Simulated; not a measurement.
**InRu2: a trial structure relaxed**

Aim: relax InRu2 from this start, AlB2 type (P6/mmm, No. 191), and see where it ends.

Program: an electronic-structure code. Level of theory: DFT r2SCAN, scalar-relativistic, plane waves, PAW. These are calculated values, not measurements.

### Step 1. The structure to begin with

It takes space group P6/mmm (No. 191, hexagonal). Conventional cell: a = 3.691 Å, b = 3.691 Å, c = 3.986 Å, α = 90.00°, β = 90.00°, γ = 120.00°. In (site symmetry 6/mmm) is surrounded by 12 Ru at 2.92 Å. Around Ru (site symmetry -6m2) lie 3 Ru at 2.13 Å.

Coordinates:

```
In Ru
1.0
     3.69122    0.00000    0.00000
    -1.84561    3.19669    0.00000
     0.00000    0.00000    3.98553
In Ru
1 2
Direct
  0.00000 0.00000 0.00000
  0.33333 0.66667 0.50000
  0.66667 0.33333 0.50000
```

### Step 2. A first look at the start

Input file input.yaml:

```yaml
crystal:
  lattice:
    - [3.6912171326, 0.0, 0.0]
    - [-1.8456085663, 3.1966878077, 0.0]
    - [0.0, 0.0, 3.9855334488]
  atoms:
    - { symbol: In, position: [0.0, 0.0, 0.0] }
    - { symbol: Ru, position: [0.3333333333, 0.6666666667, 0.5] }
    - { symbol: Ru, position: [0.6666666667, 0.3333333333, 0.5] }
basis:
  ecutwfc: 500
kpoints:
  mp_grid: { grid: [6, 6, 4] }
hamiltonian:
  xc: r2scan
scf:
  occupations: { method: gaussian, width: 0.1 }
  lower_state_search: "off"
output:
  forces: true
  stress: true
  eigenvalues: true
```

The run is started by

```sh
dft run input.yaml --threads 1 --pin off --max-ram 2560MiB --backend cpu --events-out ev --progress --plain --runs-dir out
```

Output, shortened:

```text
Warning: RAYON_NUM_THREADS=1 ignored (pool sized by the plan → 1); use --threads N
[...]
Pseudopotentials: kind: paw
Pseudopotential: In, paw, valence charge 13, recommended cutoff 500 eV (meta_gga), In.paw
Pseudopotential: Ru, paw, valence charge 16, recommended cutoff 500 eV (meta_gga), Ru.paw
Functional definition: r2SCAN
[...]
Crystal: 3 atoms, lattice volume = 47.028 Å³
Basis set: ecut = 500 eV, 1203 PW (Γ), exchange–correlation on 108×108×120 points (64 copies of the dense FFT grid, shifted against one another)
Bands: 27, of which v1, the nominal top of the filled ones, is band 23 counted from 1 (22 counted from 0)
Symmetry: 24 space group operations
[...]
SCF converged after 8 iterations
Free energy (F): -17389.501505 eV
[...]
E sigma→0 (E₀):  -17389.496377 eV
Entropy (-TS):   -0.010256 eV (-3.419 meV/atom)
Fermi energy:    20.068842 eV
[...]
--- Forces (eV/Å), atoms counted from 1 ---
  atom   1  In     0.00000000     0.00000000     0.00000000
  atom   2  Ru     0.00000000    -0.00000000     0.00000000
  atom   3  Ru    -0.00000000     0.00000000     0.00000000
[...]
--- Stress (GPa, compression-positive) ---
       78.462547      -0.000000      -0.000000
        0.000000      78.462547      -0.000000
       -0.000000      -0.000000      15.220798
  P = ⅓ Tr σ = 57.3820 GPa (573.820 kbar)
--- Band table (eV; the first three rows and the last of 21) ---
[... band rows left out ...]
[...]
```

It took 5.5 s on 1 thread of Arm Neoverse V1, shared host; peak memory 0.41 GiB.

Read-out: pressure 57.4 GPa, largest force 0.00 eV/Å, gap on this mesh none (metal). Stress or forces are large, so a loose relaxation on a coarse mesh comes first.

[end of part 1 of 3]
